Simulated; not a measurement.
# In3Sb2As: properties of a relaxed candidate

This session takes a relaxed cell of In3Sb2As and sets out to compute bands, density of states and charges, tighten the relaxation, test it by its phonons and see how the gap depends on the functional.

Program: an electronic-structure code. Level of theory: DFT PBE, scalar-relativistic, plane waves, PAW, unless a step names another level. These are calculated values, not measurements.

### Step 1. The starting structure

It takes space group P3m1 (No. 156, trigonal). The conventional cell has a = 4.590 Å, b = 4.590 Å, c = 11.242 Å, α = 90.00°, β = 90.00°, γ = 120.00°. In (site symmetry 3m) is surrounded by 1 As at 2.68 Å and 3 Sb at 2.84 Å. In (site symmetry 3m) has 4 Sb at 2.84 to 2.86 Å as nearest neighbours. In (site symmetry 3m) has 3 As at 2.77 Å and 1 Sb at 2.88 Å as nearest neighbours. Sb (site symmetry 3m) has 4 In at 2.84 to 2.86 Å as nearest neighbours. Around Sb (site symmetry 3m) lie 4 In at 2.84 to 2.88 Å. Around As (site symmetry 3m) lie 4 In at 2.68 to 2.77 Å.

As a file:

```
In Sb As
1.0
     4.58969    0.00000    0.00000
    -2.29484    3.97478    0.00000
     0.00000    0.00000   11.24182
In Sb As
3 2 1
Direct
  0.00000 0.00000 0.01212
  0.33333 0.66667 0.66727
  0.66667 0.33333 0.32113
  0.33333 0.66667 0.92175
  0.66667 0.33333 0.57710
  0.00000 0.00000 0.25064
```

It is the end of an earlier relaxation with the same method, from a generated guess; it is a trial structure. At a tolerance of 0.05 Å it has space group P3m1 (No. 156); it has 34.18 Å³/atom, an uncorrected energy of -0.15 eV/atom over the elements.

### Step 2. Static run: bands, density of states and charges

Contents of input.yaml:

```yaml
crystal:
  lattice:
    - [4.5896861732, 0.0, 0.0]
    - [-2.2948430866, 3.9747848213, 0.0]
    - [0.0, 0.0, 11.241823243]
  atoms:
    - { symbol: In, position: [0.0, 0.0, 0.0121200445] }
    - { symbol: In, position: [0.3333333333, 0.6666666667, 0.6672694381] }
    - { symbol: In, position: [0.6666666667, 0.3333333333, 0.3211311751] }
    - { symbol: Sb, position: [0.3333333333, 0.6666666667, 0.9217451963] }
    - { symbol: Sb, position: [0.6666666667, 0.3333333333, 0.5770964966] }
    - { symbol: As, position: [0.0, 0.0, 0.2506376494] }
basis:
  ecutwfc: 420
kpoints:
  mp_grid: { grid: [12, 12, 4] }
  band_path:
    path:
      - [[0.0, 0.0, 0.0], [0.5, 0.0, 0.0], [0.33333333, 0.33333333, 0.0], [0.0, 0.0, 0.0], [0.0, 0.0, 0.5], [0.5, 0.0, 0.5], [0.33333333, 0.33333333, 0.5], [0.0, 0.0, 0.5]]
      - [[0.5, 0.0, 0.5], [0.5, 0.0, 0.0]]
      - [[0.33333333, 0.33333333, 0.5], [0.33333333, 0.33333333, 0.0]]
    npoints: 14
hamiltonian:
  xc: pbe
scf:
  occupations: { method: gaussian, width: 0.1 }
  n_extra_bands: 15
output:
  forces: true
  stress: true
  eigenvalues: true
  populations: true
  dos: { projected: true, de: 0.02, nscf_kmesh: { grid: [15, 15, 5] } }
  bader: true
  write_density: true
  write_potential: true
  elf: true
  volumetric_format: npy
```

Launch:

```bash
$ dft run input.yaml --threads 1 --pin off --max-ram 2560MiB --backend cpu --events-out ev --progress --plain --runs-dir out
```

The program printed:

```text
Warning: RAYON_NUM_THREADS=1 ignored (pool sized by the plan → 1); use --threads N
scf.n_extra_bands = 15 over 42 filled bands (N_el = 84.0): the run solves 57 bands
Engine: dft, aarch64-unknown-linux-gnu
Pseudopotentials: kind: paw
Pseudopotential: In, paw, valence charge 13, recommended cutoff 420 eV (normal), In.paw
Pseudopotential: Sb, paw, valence charge 15, recommended cutoff 420 eV (normal), Sb.paw
Pseudopotential: As, paw, valence charge 15, recommended cutoff 420 eV (normal), As.paw
Functional definition: PBE
  parameter kappa = 0.804
  parameter beta = 0.06672455060314922
  exchange = pbe_x(kappa = kappa, mu = beta*pi^2/3)
  correlation = pbe_c(beta = beta)
Crystal: 6 atoms, lattice volume = 205.085 Å³
Basis set: ecut = 420 eV, 4039 PW (Γ), exchange–correlation on 64×64×160 points (8 copies of the dense FFT grid, shifted against one another)
Bands: 57, of which v1, the nominal top of the filled ones, is band 42 counted from 1 (41 counted from 0)
Symmetry: 6 space group operations
Space group: P3m1 (ITA 156), of the structure as read, at distance tolerance 5.9e-5 Å
k-points: 69 of 576 (time reversal used)
Non-local potential: In, projectors of the file, l = 0: 2, l = 1: 2, l = 2: 2, l = 3: 2
Non-local potential: Sb, projectors of the file, l = 0: 2, l = 1: 2, l = 2: 2, l = 3: 2
Non-local potential: As, projectors of the file, l = 0: 2, l = 1: 2, l = 2: 3, l = 3: 1
PAW form: soft (Blöchl's): semilocal exchange-correlation on the pseudo side does not see the compensation charge
PAW one-centre angular grid: In, 590 points (default); XC on 64 Gauss nodes
PAW one-centre angular grid: Sb, 590 points (default); XC on 64 Gauss nodes
PAW one-centre angular grid: As, 590 points (default); XC on 64 Gauss nodes
Initial density: superposition of atomic densities (neutral atoms: chi_scale 0, normalization atom), corrected by the library's trained network
Initial wavefunctions: pseudopotential atomic-orbital guess
Functional: x = pbe(κ = 0.804, μ = 0.2195149727645171), c = pbe(β = 0.06672455060314922)
SCF iter   1: F=—  HF=-34619.534325 eV  |F-HF|=—  |Δ(HF+E_count)|=         —  Δρ=2.28e-3  dr2=5.14e-2  ethr=1.77e-3  ⟨swp⟩=7.4  Hψ=16900  notcnv=0  defer=160
preconditioner: auto → Kerker (q_TF=auto, 2.351 Å⁻¹)  [metal: Δε(μ)=0.049 eV  Ē_g=14.671 eV  σ=0.100 eV  W_gap=0.27  n_scr=50 (ndim 8)  ℏωp=19.1 eV  f_vac=0.127  D(μ)=0.18/eV (n_scr^D=0)]
SCF iter   2: F=—  HF=-34619.523929 eV  |F-HF|=—  |Δ(HF+E_count)|=   1.04e-2  Δρ=1.44e-3  dr2=2.64e-2  ethr=6.12e-5  ⟨swp⟩=2.0  Hψ=5575  notcnv=0  defer=174
SCF iter   3: F=—  HF=-34619.520762 eV  |F-HF|=—  |Δ(HF+E_count)|=   3.17e-3  Δρ=8.58e-4  dr2=8.09e-3  ethr=3.15e-5  ⟨swp⟩=2.1  Hψ=3934  notcnv=0  defer=174
SCF iter   4: F=—  HF=-34619.520017 eV  |F-HF|=—  |Δ(HF+E_count)|=   7.44e-4  Δρ=5.43e-4  dr2=2.79e-3  ethr=9.63e-6  ⟨swp⟩=1.9  Hψ=3514  notcnv=0  defer=174
SCF iter   5: F=—  HF=-34619.519853 eV  |F-HF|=—  |Δ(HF+E_count)|=   1.65e-4  Δρ=3.71e-4  dr2=4.75e-4  ethr=3.32e-6  ⟨swp⟩=2.3  Hψ=4909  notcnv=0  defer=174
SCF iter   6: F=—  HF=-34619.519795 eV  |F-HF|=—  |Δ(HF+E_count)|=   5.74e-5  Δρ=1.20e-4  dr2=1.17e-4  ethr=5.66e-7  ⟨swp⟩=2.0  Hψ=6188  notcnv=0  defer=174
SCF iter   7: F=—  HF=-34619.519764 eV  |F-HF|=—  |Δ(HF+E_count)|=   3.17e-5  Δρ=5.86e-5  dr2=3.58e-5  ethr=1.40e-7  ⟨swp⟩=2.0  Hψ=6208  notcnv=0  defer=174
SCF iter   8: F=—  HF=-34619.519847 eV  |F-HF|=—  |Δ(HF+E_count)|=   8.29e-5  Δρ=3.95e-5  dr2=7.14e-6  ethr=4.26e-8  ⟨swp⟩=2.0  Hψ=4388  notcnv=0  defer=349
SCF iter   9: F=—  HF=-34619.519851 eV  |F-HF|=—  |Δ(HF+E_count)|=   4.79e-6  Δρ=1.25e-5  dr2=6.87e-7  ethr=8.50e-9  ⟨swp⟩=2.0  Hψ=5187  notcnv=0  defer=353
SCF iter  10: F=—  HF=-34619.519852 eV  |F-HF|=—  |Δ(HF+E_count)|=   4.45e-7  Δρ=4.75e-6  dr2=1.14e-7  ethr=8.18e-10  ⟨swp⟩=2.0  Hψ=5865  notcnv=0  defer=353
SCF iter  11: F=-34619.519852 eV  HF=-34619.519852 eV  |F-HF|=1.21e-8  |Δ(HF+E_count)|=   1.92e-7  Δρ=1.55e-6  dr2=1.40e-8  ethr=1.19e-10  ⟨swp⟩=16.8  Hψ=29324  notcnv=0
SCF 1 converged in 11 iterations: F = -34619.519852 eV  dr2 = 1.40e-8
NSCF: frozen V_eff on 129 k-points
NSCF: frozen V_eff on 119 k-points
SCF converged after 11 iterations
Free energy (F): -34619.519852 eV
Harris-Foulkes:  -34619.519852 eV  (|F-HF|=1.21e-8)
Internal energy: -34619.518557 eV  (E = F + TS)
E sigma→0 (E₀):  -34619.519205 eV
Entropy (-TS):   -0.001295 eV (-0.216 meV/atom)
Fermi energy:    6.760335 eV
--- Per-component energies (eV) ---
  E_band       = -897.673605
  E_kinetic    = 1243.251230
  E_local      = -9999.944731  (includes V_loc(G=0)·N_el)
  E_nonlocal   = 1156.100258
  E_hartree    = 4470.387757
  E_xc         = -999.816852
  E_vxc        = -566.727105  (∫ρ·V_xc dr)
  E_paw        = -23452.794121  (= ΣΔE_a)
  E_vpaw       = -1671.125741  (= ΣTr[D̂ρ^β])
  E_aug_tail   = 0.000082  (compensation charges beyond the density's cutoff)
  E_ewald      = -7036.702179
  E_smearing   = -0.001295  (= −TS)
  E_closure    = -0.000000  (closes the sum)
  Σ components = -34619.519852   (vs F -34619.519852, Δ=0.00e0)
--- Forces (eV/Å), atoms counted from 1 ---
  atom   1  In    -0.00000000     0.00000000    -0.00137104
  atom   2  In    -0.00000000     0.00000000     0.00069499
  atom   3  In    -0.00000000     0.00000000    -0.00115749
  atom   4  Sb     0.00000000    -0.00000000    -0.00068878
  atom   5  Sb     0.00000000    -0.00000000     0.00048533
  atom   6  As     0.00000000    -0.00000000     0.00205116
  max |Σ_I F_I| component: 1.42e-5 eV/Å
--- Stress (GPa, compression-positive) ---
        0.000591       0.000000      -0.000000
        0.000000       0.000591       0.000000
       -0.000000       0.000000       0.006134
  P = ⅓ Tr σ = 0.0024 GPa (0.024 kbar)
--- Band table (eV; the first three rows and the last of 69) ---
  k-point 0: bands = ["-28.5696", "-28.5696", "-28.5538", "-28.5535", "-28.5535", "-21.7154", "-21.7122", "-21.7122", "-21.7000", "-21.6984", "-21.6984", "-21.6935", "-21.6935", "-21.6790", "-21.6790", "-7.9166", "-7.8646", "-7.8646", "-7.8097", "-7.8097", "-7.7435", "-7.7177", "-7.7150", "-7.7150", "-7.6820", "-7.6820", "-7.6493", "-7.6493", "-7.6104", "-7.6104", "-4.3411", "-3.2510", "-2.8835", "2.1214", "2.2528", "5.5854", "5.5854", "5.7818", "6.1648", "6.1648", "6.5846", "6.7638", "6.7638", "7.2949", "7.7080", "9.8893", "9.8893", "9.9062", "10.6541", "10.6541", "10.7355", "10.7355", "12.0219", "12.5431", "12.7789", "13.6100", "13.8741"]
  k-point 1: bands = ["-28.5696", "-28.5696", "-28.5538", "-28.5535", "-28.5535", "-21.7154", "-21.7122", "-21.7122", "-21.7000", "-21.6984", "-21.6984", "-21.6935", "-21.6935", "-21.6790", "-21.6790", "-7.9167", "-7.8645", "-7.8645", "-7.8097", "-7.8097", "-7.7428", "-7.7183", "-7.7151", "-7.7151", "-7.6819", "-7.6819", "-7.6493", "-7.6493", "-7.6104", "-7.6104", "-4.3264", "-3.3660", "-2.7579", "1.5444", "3.0815", "5.1516", "5.5694", "5.5694", "6.2332", "6.2332", "6.6948", "6.6948", "6.7281", "7.5206", "7.7730", "9.9284", "10.0137", "10.0137", "10.5659", "10.5659", "10.7147", "10.7147", "11.3111", "12.8760", "13.1493", "13.8524", "14.1864"]
  k-point 2: bands = ["-28.5696", "-28.5696", "-28.5538", "-28.5535", "-28.5535", "-21.7154", "-21.7122", "-21.7122", "-21.7000", "-21.6984", "-21.6984", "-21.6935", "-21.6935", "-21.6790", "-21.6790", "-7.9167", "-7.8645", "-7.8645", "-7.8097", "-7.8097", "-7.7420", "-7.7190", "-7.7152", "-7.7152", "-7.6818", "-7.6818", "-7.6493", "-7.6493", "-7.6104", "-7.6104", "-4.3106", "-3.4493", "-2.6642", "1.3047", "3.9922", "4.2374", "5.5551", "5.5551", "6.3264", "6.3264", "6.5998", "6.5998", "6.7657", "7.6654", "7.8840", "10.0897", "10.2655", "10.2655", "10.3417", "10.3417", "10.7003", "10.7003", "10.7272", "12.9808", "13.6707", "13.9902", "14.3159"]
  k-point 68: bands = ["-28.5696", "-28.5696", "-28.5537", "-28.5535", "-28.5535", "-21.7144", "-21.7122", "-21.7120", "-21.6990", "-21.6978", "-21.6977", "-21.6938", "-21.6934", "-21.6783", "-21.6780", "-7.9377", "-7.8807", "-7.8474", "-7.8127", "-7.8080", "-7.7559", "-7.7533", "-7.6988", "-7.6842", "-7.6761", "-7.6643", "-7.6521", "-7.6512", "-7.6156", "-7.6141", "-3.4113", "-1.9720", "-1.9553", "1.2378", "1.3034", "1.3195", "3.7654", "3.9854", "4.0263", "4.6966", "4.8501", "4.8593", "9.3167", "9.3714", "9.4244", "10.1724", "10.3922", "10.5954", "11.0419", "11.8431", "11.8654", "12.5550", "12.8772", "12.9303", "13.6442", "13.8350", "13.9396"]
--- Löwdin populations: 6 sites ---
  site symbol       q [e]
     0     In     12.9655
     1     In     13.0329
     2     In     12.7927
     3     Sb     14.9346
     4     Sb     14.9343
     5     As     15.2274
  spilling = 0.001340 (of n_electrons = 84.000000)
--- Bader charges: 6 sites ---
  site symbol  charge [e]  shift [e]
     0     In      0.5137     0.0006
     1     In      0.4549     0.0002
     2     In      0.6625     0.0004
     3     Sb     -0.4626     0.0002
     4     Sb     -0.4604     0.0002
     5     As     -0.7081     0.0008
  estimated error of the sums over rays = 3.8e-4 e
```

Run time: 7.7 min. Hardware: 1 thread of Arm Neoverse V1, shared host; peak memory 1.2 GiB.

Per atom:

```
atom  Löwdin electrons  Bader charge (e)  Bader volume (Å³)
 In1             12.97             +0.51               27.8
 In2             13.03             +0.45               28.9
 In3             12.79             +0.66               28.4
 Sb4             14.93             -0.46               41.8
 Sb5             14.93             -0.46               42.0
 As6             15.23             -0.71               36.3
```

From bands.tsv, the levels nearest the Fermi level at the path's corners, in eV from the Fermi level:

```tsv
point	band 39	band 40	band 41	band 42	band 43	band 44	band 45	band 46
Γ	-0.60	-0.60	-0.18	0.00	0.00	0.54	0.95	3.13
M	-2.14	-2.09	-1.44	-1.21	1.23	1.43	1.65	1.76
K	-2.97	-1.73	-1.61	-1.52	1.79	1.81	1.82	3.80
Γ	-0.60	-0.60	-0.18	0.00	0.00	0.54	0.95	3.13
A	-0.43	-0.43	-0.16	-0.16	0.01	0.91	1.12	3.33
L	-2.16	-1.75	-1.02	-0.95	0.38	1.47	1.77	2.57
H	-2.73	-2.06	-1.91	-1.90	2.56	2.61	2.66	3.41
A	-0.43	-0.43	-0.16	-0.16	0.01	0.91	1.12	3.33
L	-2.16	-1.75	-1.02	-0.95	0.38	1.47	1.77	2.57
M	-2.14	-2.09	-1.44	-1.21	1.23	1.43	1.65	1.76
H	-2.73	-2.06	-1.91	-1.90	2.56	2.61	2.66	3.41
K	-2.97	-1.73	-1.61	-1.52	1.79	1.81	1.82	3.80
```

States per cell in windows of 1 eV, from dos.tsv and pdos.tsv (zero at the Fermi level):

| from | to | total | In 5s | In 5p | Sb 5p | As 4p |
| --- | --- | --- | --- | --- | --- | --- |
| -8 | -7 | 0.00 | 0.00 | 0.00 | 0.00 | 0.00 |
| -7 | -6 | 0.00 | 0.00 | 0.00 | 0.00 | 0.00 |
| -6 | -5 | 3.65 | 1.79 | 0.20 | 0.95 | 0.55 |
| -5 | -4 | 1.51 | 0.60 | 0.11 | 0.40 | 0.21 |
| -4 | -3 | 0.71 | 0.20 | 0.09 | 0.16 | 0.15 |
| -3 | -2 | 5.09 | 0.18 | 1.74 | 1.74 | 1.30 |
| -2 | -1 | 5.35 | 0.10 | 1.56 | 2.46 | 1.13 |
| -1 | 0 | 1.71 | 0.02 | 0.38 | 1.04 | 0.25 |
| 0 | 1 | 0.56 | 0.16 | 0.13 | 0.08 | 0.11 |
| 1 | 2 | 3.68 | 0.90 | 1.00 | 0.75 | 0.45 |
| 2 | 3 | 3.36 | 0.60 | 1.19 | 0.72 | 0.28 |
| 3 | 4 | 4.64 | 0.23 | 2.62 | 0.72 | 0.33 |
| 4 | 5 | 5.27 | 0.16 | 2.67 | 0.87 | 0.39 |
| 5 | 6 | 3.84 | 0.10 | 1.64 | 0.57 | 0.26 |

A further 66 or so states lie below the table's range.

Density in a lattice plane of the grid's cell (edges 4.59 and 11.24 Å, at 0.000 of the third edge), which holds In and As.

Ten even steps from ' ' (0.01 e/Å³) to '@' (32.16 e/Å³):
```
                    
                    
                    
                    
                    
                    
                    
                    
                    
                    
                    
                    
                    
..                  
@@::              ::
..                  
                    
                    
..                  
--..              ..
```
Columns run along the first of these edges and rows up along the second, over one cell in 10 and 20 even steps from the bottom left corner. Atoms in the plane (fractional): In at (0.00, 0.01), As at (0.00, 0.25).

ELF in the same plane.

Ten even steps from '0' (0.00) to '9' (0.72):
```
2337878733
3346777643
1124565421
0001333100
0001232100
0013444310
0025666520
0037898730
0026888620
0013666310
0001333100
4321222123
8974333479
6897333798
4498424894
6886212688
9973000379
3332000233
0233323332
0034666430
```
Columns run along the first of these edges and rows up along the second, over one cell in 10 and 20 even steps from the bottom left corner. Atoms in the plane (fractional): In at (0.00, 0.01), As at (0.00, 0.25).

Both are smooth fields of the valence electrons: close to the nuclei they are not physical.

Outside the cores ELF peaks at 0.75 on the As–In line, 1.1 Å from As; 0.67 on the Sb–In line, 1.4 Å from Sb.

### Step 3. Tight relaxation for the response runs, on the response runs' mesh and smearing

Contents of input.yaml:

```yaml
crystal:
  lattice:
    - [4.5896861732, 0.0, 0.0]
    - [-2.2948430866, 3.9747848213, 0.0]
    - [0.0, 0.0, 11.241823243]
  atoms:
    - { symbol: In, position: [0.0, 0.0, 0.0121200445] }
    - { symbol: In, position: [0.3333333333, 0.6666666667, 0.6672694381] }
    - { symbol: In, position: [0.6666666667, 0.3333333333, 0.3211311751] }
    - { symbol: Sb, position: [0.3333333333, 0.6666666667, 0.9217451963] }
    - { symbol: Sb, position: [0.6666666667, 0.3333333333, 0.5770964966] }
    - { symbol: As, position: [0.0, 0.0, 0.2506376494] }
basis:
  ecutwfc: 420
kpoints:
  mp_grid: { grid: [12, 12, 4] }
hamiltonian:
  xc: pbe
scf:
  occupations: { method: fermi_dirac, width: 0.15 }
output:
  forces: true
  stress: true
  eigenvalues: true
relax:
  adjacent_minimum: "off"
  f_tol: 0.001
  max_steps: 60
  cell: { stress_tol: 0.01 }
```

Launch:

```bash
$ dft run input.yaml --threads 1 --pin off --max-ram 2560MiB --backend cpu --events-out ev --progress --plain --runs-dir out
```

The program printed (excerpt; [...] marks lines left out):

```text
Warning: RAYON_NUM_THREADS=1 ignored (pool sized by the plan → 1); use --threads N
band count auto-derived: 52 (N_el = 84.0; filled up to band 42; 51 by the electrons, moments and atoms)
[...]
Pseudopotentials: kind: paw
Pseudopotential: In, paw, valence charge 13, recommended cutoff 420 eV (normal), In.paw
Pseudopotential: Sb, paw, valence charge 15, recommended cutoff 420 eV (normal), Sb.paw
Pseudopotential: As, paw, valence charge 15, recommended cutoff 420 eV (normal), As.paw
Functional definition: PBE
[...]
Crystal: 6 atoms, lattice volume = 205.085 Å³
Basis set: ecut = 420 eV, 4039 PW (Γ), exchange–correlation on 64×64×160 points (8 copies of the dense FFT grid, shifted against one another)
Bands: 52, of which v1, the nominal top of the filled ones, is band 42 counted from 1 (41 counted from 0)
Symmetry: 6 space group operations
[...]
--- Relaxed structure (3 steps of the walk, 2 accepted, 1 SCFs on fresh bases) ---
  F+E_penalty+E_count = -34619.53236169 eV   max|allowed force component| = 9.421e-4 eV/Å   (the final SCF, on the basis selected at the relaxed cell)
  cell:  # Å, volume = 205.2774 Å³
    - [4.591214989270907, 1.1315512397558296e-19, 1.5988500867407998e-33]
    - [-2.2956074946354534, 3.9761088149445047, -4.9533594192518574e-33]
    - [3.916169731244533e-33, -1.1748509193733598e-32, 11.24489344551735]
  atoms:
    - { symbol: In, position: [5.217570378652829e-35, -2.1534973656322981e-35, 0.012578184240674152] }
    - { symbol: In, position: [0.3333333333333333, 0.6666666666666666, 0.6672760978287137] }
    - { symbol: In, position: [0.6666666666666665, 0.3333333333333333, 0.3205492425747919] }
    - { symbol: Sb, position: [0.3333333333333333, 0.6666666666666666, 0.9217551409821831] }
    - { symbol: Sb, position: [0.6666666666666665, 0.3333333333333333, 0.5768705605610481] }
    - { symbol: As, position: [-3.939972017512782e-35, -3.4455957850116805e-34, 0.2509707738125885] }
```

Run time: 6.7 min. Hardware: 1 thread of Arm Neoverse V1, shared host; peak memory 0.8 GiB.

The steps of the relaxation:

```csv
step,E - E(step 1) (eV/cell),largest force component (eV/Å),pressure (GPa),volume (Å³)
1,0.0000,0.0412,0.05,205.08
2,0.0003,0.0554,-0.04,205.44
3,-0.0002,0.0009,0.00,205.28
4,-0.0003,0.0009,0.00,205.28
```

Step 1 is the start. Step 4 repeats the geometry before it on a plane-wave basis chosen anew for that cell, so its energy need not be comparable with the rows above. Step 2 was tried and not accepted.

|  | before | after | change |
| --- | --- | --- | --- |
| a (Å) | 4.590 | 4.591 | 0.0 % |
| b (Å) | 4.590 | 4.591 | 0.0 % |
| c (Å) | 11.242 | 11.245 | 0.0 % |
| volume (Å³/atom) | 34.18 | 34.21 | +0.1 % |
| shortest distance (Å) | 2.681 | 2.681 | 0.0 % |
| space group (0.01 Å) | P3m1 | P3m1 | same |

The run keeps the 6 symmetry operations of the start, so it could not have lowered the symmetry.

[end of part 1 of 2]
